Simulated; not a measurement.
# RhI3 (ReO3 type): one cell under locks on the spin, part 2 of 3

Task: run RhI3 (ReO3 type) at one cell with the spin set up in several ways. Cell and atoms stay fixed. This structure was made by substitution into a known type, so it needn't be the compound's stable form.

DFT PBEsol+U (U = 2 eV, J = 0.9 eV on Rh d), plane waves, PAW. Earlier steps stand in the parts before.

### Step 3. Ferromagnetic start, free, natural orbitals of the symmetric run filled by rank

The input, input.yaml:

```yaml
crystal:
  lattice:
    - [5.76794813, 0.0, 5.76794813]
    - [0.0, 5.76794813, 5.76794813]
    - [0.0, 0.0, 11.53589626]
  atoms:
    - { symbol: Rh, position: [0.0, 0.0, 0.0], spin: 4.0 }
    - { symbol: I, position: [0.5, 0.0, 0.75] }
    - { symbol: I, position: [0.0, 0.0, 0.25] }
    - { symbol: I, position: [0.0, 0.5, 0.75] }
    - { symbol: Rh, position: [0.0, 0.0, 0.5], spin: 4.0 }
    - { symbol: I, position: [0.5, 0.0, 0.25] }
    - { symbol: I, position: [0.0, 0.0, 0.75] }
    - { symbol: I, position: [0.0, 0.5, 0.25] }
basis:
  ecutwfc: 420
  ecutrho_ratio: 4
kpoints:
  mp_grid: { grid: [4, 4, 4] }
hamiltonian:
  xc: pbesol
  hubbard:
    sites:
      - { site: 0, l: d, u: 2.0, j: 0.9, starting_ns: [{ spin: up, occupation_matrix: s0up }, { spin: down, occupation_matrix: s0down }] }
      - { site: 4, l: d, u: 2.0, j: 0.9, starting_ns: [{ spin: up, occupation_matrix: s4up }, { spin: down, occupation_matrix: s4down }] }
    occupation_matrices:
      s0up:
        matrix:
          - [0.97, 0.0, 0.0, 0.0, 0.0]
          - [0.0, 0.97, 0.0, 0.0, 0.0]
          - [0.0, 0.0, 0.97, 0.0, 0.0]
          - [0.0, 0.0, 0.0, 0.97, 0.0]
          - [0.0, 0.0, 0.0, 0.0, 0.97]
      s0down:
        matrix:
          - [0.02, 0.0, 0.0, 0.0, 0.0]
          - [0.0, 0.02, 0.0, 0.0, 0.0]
          - [0.0, 0.0, 0.02, 0.0, 0.0]
          - [0.0, 0.0, 0.0, 0.02, 0.0]
          - [0.0, 0.0, 0.0, 0.0, 0.97]
      s4up:
        matrix:
          - [0.97, 0.0, 0.0, 0.0, 0.0]
          - [0.0, 0.97, 0.0, 0.0, 0.0]
          - [0.0, 0.0, 0.97, 0.0, 0.0]
          - [0.0, 0.0, 0.0, 0.97, 0.0]
          - [0.0, 0.0, 0.0, 0.0, 0.97]
      s4down:
        matrix:
          - [0.02, 0.0, 0.0, 0.0, 0.0]
          - [0.0, 0.02, 0.0, 0.0, 0.0]
          - [0.0, 0.0, 0.02, 0.0, 0.0]
          - [0.0, 0.0, 0.0, 0.02, 0.0]
          - [0.0, 0.0, 0.0, 0.0, 0.97]
    ns_hold: { iters: 10 }
scf:
  occupations: { method: gaussian, width: 0.05 }
  lower_state_search: "off"
  max_iter: 150
output:
  forces: true
  stress: true
  eigenvalues: true
  populations: true
  hubbard: { sites: [{ site: 0, l: d }, { site: 4, l: d }] }
  write_density: true
  write_potential: true
  elf: true
  volumetric_format: npy
magnetization:
  spin_polarized: true
```

The typed matrices put 0.97 on the chosen orbitals and 0.02 on the others, and are held for 10 cycles.

Command:

```sh
$ dft run input.yaml --threads 4 --pin off --max-ram 6144MiB --backend cpu --events-out ev --progress --plain --runs-dir out
```

Standard output:

```text
Warning: crystal.symmetry: narrowed to the stabiliser of the occupation matrices — unitary ops 96 → 32; lowered by the specified shells (site 0, l: d), (site 4, l: d); largest admitted image defect 8.9e-16, smallest excluded 9.5e-1 — at a splitting's scale: the group the occupation matrices' own texture admits
Warning: RAYON_NUM_THREADS=4 ignored (pool sized by the plan → 4); use --threads N
Rh: projections on atomic orbitals take those of the free atom [Ar 3d10] 4s2 4p6 4d8 5s1, of charge +0.00 (hamiltonian.pseudopotentials.projection_atoms); the dataset's partial waves leave at most 8.9e-6 of an orbital's norm unspanned inside its sphere
I: projections on atomic orbitals take those of the free atom [Kr] 4d10 5s2 5p5, of charge +0.00 (hamiltonian.pseudopotentials.projection_atoms); the dataset's partial waves leave at most 9.4e-6 of an orbital's norm unspanned inside its sphere
Engine: dft, aarch64-unknown-linux-gnu
Pseudopotentials: kind: paw
Pseudopotential: Rh, paw, valence charge 17, recommended cutoff 420 eV (normal), Rh.paw
Pseudopotential: I, paw, valence charge 17, recommended cutoff 420 eV (normal), I.paw
Functional definition: PBEsol
  exchange = pbesol_x
  correlation = pbesol_c
Crystal: 8 atoms, lattice volume = 383.790 Å³
Basis set: ecut = 420 eV, 7583 PW (Γ), exchange–correlation on 120×120×160 points (8 copies of the dense FFT grid, shifted against one another)
Bands: 87, of which v1, the nominal top of the filled ones, is band 68 counted from 1 (67 counted from 0)
Symmetry: 32 space group operations
k-points: 13 of 64
Non-local potential: Rh, projectors of the file, l = 0: 3, l = 1: 2, l = 2: 2, l = 3: 1
Non-local potential: I, projectors of the file, l = 0: 2, l = 1: 2, l = 2: 2, l = 3: 2
PAW form: soft (Blöchl's): semilocal exchange-correlation on the pseudo side does not see the compensation charge
PAW frozen core: Rh, regenerated for the run's functional, and the local potential with it (the file was generated under x = pbe(κ = 0.804, μ = 0.2195149727645171), c = pbe(β = 0.06672455060314922))
PAW frozen core: I, regenerated for the run's functional, and the local potential with it (the file was generated under x = pbe(κ = 0.804, μ = 0.2195149727645171), c = pbe(β = 0.06672455060314922))
PAW one-centre angular grid: Rh, 590 points (default); XC on 64 Gauss nodes
PAW one-centre angular grid: I, 590 points (default); XC on 64 Gauss nodes
Initial density: superposition of atomic densities (chi_scale 0.1, normalization cell)
Starting moments: Σ|m| = 8 μB on 2 of 8 sites
Initial wavefunctions: pseudopotential atomic-orbital guess
Functional: x = pbesol(κ = 0.804, μ = 0.12345679012345678), c = pbesol(β = 0.046)
SCF iter   1: F=—  HF=-57267.068625 eV  |F-HF|=—  |Δ(HF+E_count)|=         —  Δρ=5.31e-2 (↑5.31e-2 ↓3.16e-2)  dr2=2.38e1  dr2_m=3.71e0  M=6.552 μB ∫|m|=6.603 μB  β_m=0.30  ethr=3.10e-3  ⟨swp⟩=8.5  Hψ=10093  notcnv=0  defer=27
preconditioner: auto → none  [metal: Δε(μ)=0.031 eV  Ē_g=9.574 eV  σ=0.050 eV  W_gap=0.33  n_scr=64 (ndim 8)  ℏωp=14.7 eV  f_vac=0.291  D(μ)=4.16/eV (n_scr^D=14)  sad-step TF]
SCF iter   2: F=—  HF=-57264.290711 eV  |F-HF|=—  |Δ(HF+E_count)|=    2.78e0  Δρ=3.40e-2 (↑3.40e-2 ↓2.91e-2)  dr2=3.08e0  dr2_m=3.02e0  M=5.618 μB ∫|m|=5.708 μB  β_m=0.30  ethr=3.10e-3  ⟨swp⟩=3.1  Hψ=4140  notcnv=0  defer=246
SCF iter   3: F=—  HF=-57264.893914 eV  |F-HF|=—  |Δ(HF+E_count)|=   6.03e-1  Δρ=5.73e-2 (↑2.27e-2 ↓5.73e-2)  dr2=9.40e0  dr2_m=5.38e0  M=3.355 μB ∫|m|=3.462 μB  β_m=0.30  ethr=2.27e-3  ⟨swp⟩=2.8  Hψ=3016  notcnv=0  defer=302
SCF iter   4: F=—  HF=-57265.037853 eV  |F-HF|=—  |Δ(HF+E_count)|=   1.44e-1  Δρ=1.98e-2 (↑1.98e-2 ↓1.42e-2)  dr2=1.62e0  dr2_m=7.88e-1  M=5.010 μB ∫|m|=5.167 μB  β_m=0.30  ethr=2.27e-3  ⟨swp⟩=3.0  Hψ=2848  notcnv=0  defer=297
SCF iter   5: F=—  HF=-57265.133390 eV  |F-HF|=—  |Δ(HF+E_count)|=   9.55e-2  Δρ=1.70e-2 (↑1.70e-2 ↓8.54e-3)  dr2=2.00e0  dr2_m=3.77e-1  M=5.057 μB ∫|m|=5.217 μB  β_m=1.00  ethr=1.19e-3  ⟨swp⟩=1.6  Hψ=2651  notcnv=0  defer=307
SCF iter   6: F=—  HF=-57265.197971 eV  |F-HF|=—  |Δ(HF+E_count)|=   6.46e-2  Δρ=1.92e-2 (↑5.09e-3 ↓1.92e-2)  dr2=1.77e0  dr2_m=5.05e-1  M=3.989 μB ∫|m|=4.122 μB  β_m=0.30  ethr=1.19e-3  ⟨swp⟩=2.5  Hψ=2603  notcnv=0  defer=307
SCF iter   7: F=—  HF=-57265.179584 eV  |F-HF|=—  |Δ(HF+E_count)|=   1.84e-2  Δρ=6.74e-3 (↑3.51e-3 ↓6.74e-3)  dr2=9.08e-2  dr2_m=9.01e-2  M=4.324 μB ∫|m|=4.471 μB  β_m=1.00  ethr=1.19e-3  ⟨swp⟩=2.0  Hψ=2731  notcnv=0  defer=300
SCF iter   8: F=—  HF=-57265.197519 eV  |F-HF|=—  |Δ(HF+E_count)|=   1.79e-2  Δρ=1.46e-3 (↑7.93e-4 ↓1.46e-3)  dr2=2.49e-2  dr2_m=1.38e-3  M=4.292 μB ∫|m|=4.438 μB  β_m=0.30  ethr=6.68e-5  ⟨swp⟩=2.2  Hψ=2447  notcnv=0  defer=300
SCF iter   9: F=—  HF=-57265.207901 eV  |F-HF|=—  |Δ(HF+E_count)|=   1.04e-2  Δρ=1.28e-3 (↑6.18e-4 ↓1.28e-3)  dr2=1.51e-2  dr2_m=1.35e-3  M=4.268 μB ∫|m|=4.417 μB  β_m=0.30  ethr=1.83e-5  ⟨swp⟩=1.1  Hψ=2035  notcnv=0  defer=298
Mixer restart at iter 9: flushing history
spin-set hold released at iteration 9 (site moments contracting): the magnetisation degrees of freedom join the quasi-Newton model from the next iteration; the mixer history was flushed
[... 28 lines left out ...]
SCF iter  37: F=—  HF=-57266.745430 eV  |F-HF|=—  |Δ(HF+E_count)|=   3.82e-7  Δρ=6.93e-6 (↑3.30e-6 ↓6.93e-6)  dr2=4.28e-7  dr2_m=3.13e-8  M=3.293 μB ∫|m|=3.318 μB  β_m=0.78  ethr=2.85e-10  ⟨swp⟩=3.0  Hψ=4816  notcnv=0  defer=304
iter 38 did not close the SCF: its close was put off for a magnetic moment that had not settled (scf_convergence_deferred on its scf_iter line)
SCF iter  38: F=-57266.745429 eV  HF=-57266.745429 eV  |F-HF|=1.47e-8  |Δ(HF+E_count)|=   1.68e-7  Δρ=4.70e-6 (↑7.60e-7 ↓4.70e-6)  dr2=2.91e-8  dr2_m=1.95e-8  M=3.293 μB ∫|m|=3.318 μB  β_m=0.89  ethr=7.35e-11  ⟨swp⟩=16.9  Hψ=18220  notcnv=0
iter 39 did not close the SCF: its close was put off for a magnetic moment that had not settled (scf_convergence_deferred on its scf_iter line)
SCF iter  39: F=-57266.745430 eV  HF=-57266.745430 eV  |F-HF|=9.28e-9  |Δ(HF+E_count)|=   1.66e-7  Δρ=5.73e-6 (↑4.01e-7 ↓5.73e-6)  dr2=5.84e-8  dr2_m=3.01e-8  M=3.292 μB ∫|m|=3.318 μB  β_m=0.95  ethr=2.14e-11  ⟨swp⟩=6.0  Hψ=12746  notcnv=0
SCF iter  40: F=—  HF=-57266.745430 eV  |F-HF|=—  |Δ(HF+E_count)|=   1.66e-7  Δρ=7.04e-6 (↑4.58e-7 ↓7.04e-6)  dr2=1.35e-7  dr2_m=4.74e-8  M=3.292 μB ∫|m|=3.317 μB  β_m=0.97  ethr=2.14e-11  ⟨swp⟩=2.4  Hψ=3715  notcnv=0
SCF iter  41: F=—  HF=-57266.745430 eV  |F-HF|=—  |Δ(HF+E_count)|=   1.43e-7  Δρ=7.59e-6 (↑7.24e-7 ↓7.59e-6)  dr2=2.86e-7  dr2_m=5.41e-8  M=3.292 μB ∫|m|=3.318 μB  β_m=0.99  ethr=2.14e-11  ⟨swp⟩=2.4  Hψ=3736  notcnv=0
SCF iter  42: F=—  HF=-57266.745429 eV  |F-HF|=—  |Δ(HF+E_count)|=   2.41e-7  Δρ=5.75e-6 (↑3.30e-7 ↓5.75e-6)  dr2=1.68e-7  dr2_m=2.92e-8  M=3.293 μB ∫|m|=3.318 μB  β_m=0.99  ethr=2.14e-11  ⟨swp⟩=2.9  Hψ=4065  notcnv=0
SCF iter  43: F=—  HF=-57266.745430 eV  |F-HF|=—  |Δ(HF+E_count)|=   2.69e-7  Δρ=8.41e-6 (↑4.59e-7 ↓8.41e-6)  dr2=4.05e-7  dr2_m=6.02e-8  M=3.292 μB ∫|m|=3.318 μB  β_m=1.00  ethr=2.14e-11  ⟨swp⟩=2.9  Hψ=4055  notcnv=0  recentre
SCF iter  44: F=-57266.745429 eV  HF=-57266.745429 eV  |F-HF|=1.44e-8  |Δ(HF+E_count)|=   5.28e-7  Δρ=1.54e-6 (↑1.02e-7 ↓1.54e-6)  dr2=1.88e-8  dr2_m=2.04e-9  M=3.295 μB ∫|m|=3.320 μB  ethr=2.14e-11  ⟨swp⟩=6.9  Hψ=15222  notcnv=0
WARN: hamiltonian.hubbard: on 2 of 4 specified blocks the occupation matrix of this SCF's result fails the test of the specified filling. At site 0 ↓ (sites count from 0 in the list of atoms of the cell that this SCF solves) the least filled combination of the orbitals specified full has occupation 0.951, and the fullest combination of the orbitals specified empty has occupation 0.899; the filling counts as kept where the first is at least 0.75 and exceeds the second by more than 0.25. The same holds at site 4 ↓. The state of this SCF's result may not hold the specified filling, though these bounds can also misjudge a state that does. This warning does not say which state is lower in energy, or whether the specified filling is a self-consistent state at all; see hamiltonian.hubbard.sites[].starting_ns, Limitations, and scf.initial_density.shell_occupations in the input reference
SCF 1 converged in 44 iterations: F = -57266.745429 eV  dr2 = 1.88e-8
WARN: The input density's exchange-correlation potential varies sharply where the density is thin. Do not read a vacuum level from v_tot or v_xc, or from such a field of the output density. On a cell that repeats whose density bears no net charge and no dipole along the vacuum's axis use v_es (v_loc + v_h of the components); under efield.dipole_correction with no amplitude use v_es + v_field, which holds any external_charges[].barrier, or the levels of the report's work_function block, which leave it out; under a non-zero efield.amplitude the vacuum is tilted and has no level; on a cell that repeats and bears such a dipole with no correction it is tilted too, and efield.dipole_correction with no amplitude gives each side of its ramp a level where efield: is served; in a cell that repeats whose density bears a net charge (total_charge, or a fill off its count) it is curved and has none; of a slab under crystal.periodic whose density bears no net charge use v_es, which has a level on each side, short of where the two are joined; of another it falls or rises all the way out and has none; of a slab beside external_charges read slab_vacuum_level instead, which it has where they leave it neutral. The grid or the basis barely resolves most such structure, and the values can differ between equally converged runs; as a rule a tighter scf.convergence.dr2_threshold does not remove it. Where the density itself ripples (under the LDA too) a higher basis.ecutwfc lessens it. The files hold the spikes' plane waves up to the density's cutoff. Files: v_tot and the like, and their columns of v_z.tsv (output.write_potential); v_xc and the like, and their columns of v_comp_z.tsv (output.write_potential_components); where files of the output density stand in their place, no point of their own thin density is over the threshold below, and this is of outcome.potential() and, of a run that writes arrays (npy), the arrays of these names. Measured: with its Gaussian average of σ = 0.25 Å subtracted twice, the exchange-correlation potential is over 0.1 eV at 1430 of the grid points where the equally averaged density (valence and model cores) is under 1e-3 e/Å³, and 4.42 eV at the most among them, at an averaged density of 3.6e-4 e/Å³. See output.write_potential in the manual, Limitations
SCF converged after 44 iterations
Magnetization: 3.2947 μB (69.6473 up, 66.3527 down)
Absolute magnetization: 3.3212 μB (∫|ρ↑−ρ↓|, with the PAW one-centre terms)
Spin contamination: 0.0675 ħ² per cell (⟨S²⟩ above its minimum at these occupations)
Per-site moments (μB) at R_I (Å): [(0.8346919754666202, 1.1896393018125), (0.1597135929120505, 1.1896393018125), (0.18283110919985382, 1.1896393018125), (0.1597135929120509, 1.1896393018125), (0.8346919754666201, 1.1896393018124998), (0.1597135929120505, 1.1896393018125), (0.1828311091998538, 1.1896393018124998), (0.1597135929120509, 1.1896393018125)]
Free energy (F): -57266.745429 eV
Harris-Foulkes:  -57266.745429 eV  (|F-HF|=1.44e-8)
Internal energy: -57266.717155 eV  (E = F + TS)
E sigma→0 (E₀):  -57266.731292 eV
Entropy (-TS):   -0.028274 eV (-3.534 meV/atom)
Fermi energy:    2.778602 eV
--- Per-component energies (eV) ---
  E_band       = -3341.290310
  E_kinetic    = 2267.914435
  E_local      = -22449.124205  (includes V_loc(G=0)·N_el)
  E_nonlocal   = 186.790434
  E_hartree    = 10505.974504
  E_xc         = -1189.546596
  E_vxc        = -1306.729065  (∫ρ·V_xc dr)
  E_hubbard    = 1.142754  (on-site DFT+U / exact-exchange correction)
  E_vhub       = -6.771967  (the Hubbard potential's part of the band-sum identity)
  E_paw        = -35467.634183  (= ΣΔE_a)
  E_vpaw       = -3045.312139  (= ΣTr[D̂ρ^β])
  E_aug_tail   = 0.001696  (compensation charges beyond the density's cutoff)
  E_ewald      = -11125.261247
  E_core_change = 3.025252  (= ΣΔE_core)
  E_smearing   = -0.028274  (= −TS)
  E_closure    = 0.000000  (closes the sum)
  Σ components = -57266.745429   (vs F -57266.745429, Δ=0.00e0)
--- DFT+U+J on-site energies (Liechtenstein; fll double counting; per corrected site; eV) ---
  site 0 (l=d): U=2.0000  J=0.9000  Tr N=8.2341  E_int=48.431356  E_dc=47.859979  E_U=0.571377
  site 4 (l=d): U=2.0000  J=0.9000  Tr N=8.2341  E_int=48.431356  E_dc=47.859979  E_U=0.571377
--- Specified on-site occupations, and those of the state reported ---
  electrons in the specified blocks: 11.8000 specified, 16.4682 found
  site 0 (l=d) ↓: largest change of an orbital's occupation 0.8790; electrons 1.0500 specified, 3.7001 found; spectral distance 1.4018
  site 4 (l=d) ↓: largest change of an orbital's occupation 0.8790; electrons 1.0500 specified, 3.7001 found; spectral distance 1.4018
  site 4 (l=d) ↑: largest change of an orbital's occupation 0.2063; electrons 4.8500 specified, 4.5340 found; spectral distance 0.2779
  site 0 (l=d) ↑: largest change of an orbital's occupation 0.2063; electrons 4.8500 specified, 4.5340 found; spectral distance 0.2779
--- Forces (eV/Å), atoms counted from 1 ---
  atom   1  Rh    -0.00000000     0.00000000     0.00000000
  atom   2  I      0.00000000    -0.00000000    -0.00000000
  atom   3  I     -0.00000000    -0.00000000     0.00000000
  atom   4  I      0.00000000     0.00000000    -0.00000000
  atom   5  Rh    -0.00000000     0.00000000    -0.00000000
  atom   6  I      0.00000000    -0.00000000    -0.00000000
  atom   7  I     -0.00000000    -0.00000000     0.00000000
  atom   8  I      0.00000000     0.00000000     0.00000000
  max |Σ_I F_I| component: 9.94e-29 eV/Å
--- Stress (GPa, compression-positive) ---
       -4.810195       0.000000      -0.000000
        0.000000      -4.810195       0.000000
        0.000000      -0.000000      -4.837771
  P = ⅓ Tr σ = -4.8194 GPa (-48.194 kbar)
--- Band table (eV; the first three rows and the last of 26) ---
  k-point 0 ↑: bands = ["-74.7556", "-74.7556", "-42.7202", "-42.7202", "-42.7164", "-42.7164", "-42.6859", "-42.6820", "-41.5375", "-41.5332", "-41.5091", "-41.5088", "-41.5048", "-41.5048", "-41.4819", "-41.4819", "-41.4817", "-41.4817", "-41.4598", "-41.4598", "-41.4597", "-41.4597", "-41.4474", "-41.4464", "-41.4464", "-41.4457", "-41.3242", "-41.3242", "-41.3237", "-41.3236", "-41.2987", "-41.2986", "-41.2986", "-41.2985", "-41.2980", "-41.2977", "-41.2977", "-41.2975", "-9.4225", "-8.8785", "-8.8485", "-8.8485", "-8.7470", "-8.7355", "-1.9272", "-0.9635", "-0.8311", "-0.1713", "-0.1713", "-0.1203", "-0.1059", "-0.0939", "-0.0939", "1.1032", "1.1032", "1.1238", "1.1737", "1.3407", "1.9585", "1.9728", "1.9728", "2.2786", "2.2786", "2.3130", "2.3282", "2.3282", "2.3434", "2.7641", "2.7641", "2.8099", "4.8211", "4.9074", "4.9514", "7.7050", "8.1562", "8.2867", "8.2870", "8.2870", "9.5352", "9.5608", "10.3081", "10.3081", "10.3239", "11.6567", "11.6920", "11.7102", "11.7102"]
[... 3 lines left out ...]
Occupation matrices written to <dir>
--- Löwdin populations: 8 sites ---
  site symbol       q [e]    m [muB]
     0     Rh     16.7711     0.8591
     1      I     17.0309     0.2480
     2      I     17.0180     0.2858
     3      I     17.0309     0.2480
     4     Rh     16.7711     0.8591
     5      I     17.0309     0.2480
     6      I     17.0180     0.2858
     7      I     17.0309     0.2480
  spilling = 0.002191 (of n_electrons = 136.000000)
--- Occupation matrices: 2 shells (run DFT+U table (all-electron-ortho-atomic); ε = 4.80e-3) ---
  Rh0 d_4D: site group Oh (m-3m)
  Rh0 d_4D up     Tr n = 4.5340  λ = 0.764 0.788 0.994 0.994 0.994  [z2 1.00 (Eg 1.00) Eg(1.00) | x2-y2 1.00 (Eg 1.00) Eg(1.00) | 3× xz 0.33 (T2g 1.00) T2g(1.00)]
  Rh0 d_4D dn     Tr n = 3.7001  λ = 0.428 0.523 0.899 0.899 0.951  [x2-y2 1.00 (Eg 1.00) Eg(1.00) | z2 1.00 (Eg 1.00) Eg(1.00) | 2× xz 0.50 (T2g 1.00) T2g(1.00) | xy 1.00 (T2g 1.00) T2g(1.00)]
  specified occupation → Rh0 d_4D up: matrix, ‖Δ‖_F = 0.2779, Tr Δ = +0.3160, displaced = 0.2299, d_λ = 0.2779; orbital distance = 0.0000
  specified occupation → Rh0 d_4D dn: matrix, ‖Δ‖_F = 1.4018, Tr Δ = -2.6501, displaced = 1.3439, d_λ = 1.4018; orbital distance = 0.0000
  Rh4 d_4D: site group Oh (m-3m)
  Rh4 d_4D up     Tr n = 4.5340  λ = 0.764 0.788 0.994 0.994 0.994  [z2 1.00 (Eg 1.00) Eg(1.00) | x2-y2 1.00 (Eg 1.00) Eg(1.00) | 3× xz 0.33 (T2g 1.00) T2g(1.00)]
  Rh4 d_4D dn     Tr n = 3.7001  λ = 0.428 0.523 0.899 0.899 0.951  [x2-y2 1.00 (Eg 1.00) Eg(1.00) | z2 1.00 (Eg 1.00) Eg(1.00) | 2× xz 0.50 (T2g 1.00) T2g(1.00) | xy 1.00 (T2g 1.00) T2g(1.00)]
  specified occupation → Rh4 d_4D up: matrix, ‖Δ‖_F = 0.2779, Tr Δ = +0.3160, displaced = 0.2299, d_λ = 0.2779; orbital distance = 0.0000
  specified occupation → Rh4 d_4D dn: matrix, ‖Δ‖_F = 1.4018, Tr Δ = -2.6501, displaced = 1.3439, d_λ = 1.4018; orbital distance = 0.0000
  Tr n, λ and their labels are of the run-group-symmetrised matrices; stabiliser: 32 of 192 elements of G0×{1,Θ} (closed), max defect 2.2e-15 at τ = 1.0e-3
```

Wall time 1.8 min (4 threads of Arm Neoverse N1, shared host); peak memory 1.6 GiB.

It ends with no gap, pressure -4.8 GPa, moments in spheres Rh 0.83; I 0.16, 0.18 μB, largest force component 0.00 eV/Å, 32 symmetry operations imposed. The program reports that the typed filling wasn't kept.

The shells' filling, with natural orbitals sorted by occupation:

```tsv
shell	channel	electrons	over 0.8	0.2 to 0.8	under 0.2
Rh 4d (atom 1)	up	4.53	3	2	0
Rh 4d (atom 1)	down	3.70	3	2	0
```

Density in a lattice plane of the grid's cell (edges 8.16 and 11.54 Å, at 0.000 of the third edge), which holds Rh and I.

Values in e/Å³, 12 rows by 8 columns:
```
 0.77  2.20  0.23  0.20  0.04  0.02  0.14  0.23
 0.75  0.19  0.23  1.39  0.78  0.06  0.14  1.41
18.48  0.64  0.07  0.64 17.95  0.64  0.07  0.64
 0.75  1.41  0.14  0.06  0.78  1.39  0.23  0.19
 0.77  0.23  0.14  0.02  0.04  0.20  0.23  2.20
15.21  0.62  0.06  0.02  0.01  0.02  0.06  0.62
 0.77  2.20  0.23  0.20  0.04  0.02  0.14  0.23
 0.75  0.19  0.23  1.39  0.78  0.06  0.14  1.41
18.48  0.64  0.07  0.64 17.95  0.64  0.07  0.64
 0.75  1.41  0.14  0.06  0.78  1.39  0.23  0.19
 0.77  0.23  0.14  0.02  0.04  0.20  0.23  2.20
15.21  0.62  0.06  0.02  0.01  0.02  0.06  0.62
```
Columns run along the first of these edges and rows up along the second, over one cell in 8 and 12 even steps from the bottom left corner. Atoms in the plane (fractional): Rh at (0.00, 0.00), I at (0.50, 0.75), I at (0.00, 0.25), Rh at (0.00, 0.50), I at (0.50, 0.25), I at (0.00, 0.75).

ELF in the same plane.

Values, 12 rows by 8 columns:
```
0.20 0.45 0.33 0.68 0.35 0.08 0.69 0.51
0.58 0.18 0.33 0.55 0.69 0.24 0.67 0.60
0.65 0.63 0.10 0.63 0.53 0.63 0.10 0.63
0.58 0.60 0.67 0.24 0.69 0.55 0.33 0.18
0.20 0.51 0.69 0.08 0.35 0.68 0.33 0.45
0.79 0.31 0.09 0.03 0.01 0.03 0.09 0.31
0.20 0.45 0.33 0.68 0.35 0.08 0.69 0.51
0.58 0.18 0.33 0.55 0.69 0.24 0.67 0.60
0.65 0.63 0.10 0.63 0.53 0.63 0.10 0.63
0.58 0.60 0.67 0.24 0.69 0.55 0.33 0.18
0.20 0.51 0.69 0.08 0.35 0.68 0.33 0.45
0.79 0.31 0.09 0.03 0.01 0.03 0.09 0.31
```
Columns run along the first of these edges and rows up along the second, over one cell in 8 and 12 even steps from the bottom left corner. Atoms in the plane (fractional): Rh at (0.00, 0.00), I at (0.50, 0.75), I at (0.00, 0.25), Rh at (0.00, 0.50), I at (0.50, 0.25), I at (0.00, 0.75).

Both are smooth fields of the valence electrons: close to the nuclei they are not physical.

Spin density (up less down) in a lattice plane of the grid's cell (edges 8.16 and 11.54 Å, at 0.000 of the third edge), which holds Rh and I.

Values in e/Å³, 12 rows by 8 columns:
```
0.09 0.25 0.01 0.01 0.00 0.00 0.01 0.00
0.00 0.01 0.01 0.00 0.04 0.00 0.01 0.03
0.02 0.02 0.00 0.01 0.01 0.01 0.00 0.02
0.00 0.03 0.01 0.00 0.04 0.00 0.01 0.01
0.09 0.00 0.01 0.00 0.00 0.01 0.01 0.25
0.60 0.04 0.00 0.00 0.00 0.00 0.00 0.04
0.09 0.25 0.01 0.01 0.00 0.00 0.01 0.00
0.00 0.01 0.01 0.00 0.04 0.00 0.01 0.03
0.02 0.02 0.00 0.01 0.01 0.01 0.00 0.02
0.00 0.03 0.01 0.00 0.04 0.00 0.01 0.01
0.09 0.00 0.01 0.00 0.00 0.01 0.01 0.25
0.60 0.04 0.00 0.00 0.00 0.00 0.00 0.04
```
Columns run along the first of these edges and rows up along the second, over one cell in 8 and 12 even steps from the bottom left corner. Atoms in the plane (fractional): Rh at (0.00, 0.00), I at (0.50, 0.75), I at (0.00, 0.25), Rh at (0.00, 0.50), I at (0.50, 0.25), I at (0.00, 0.75).

Maxima of ELF outside the ion cores: 0.82 beside I, off the lines to its neighbours, 1.4 Å from I.

[end of part 2 of 3]
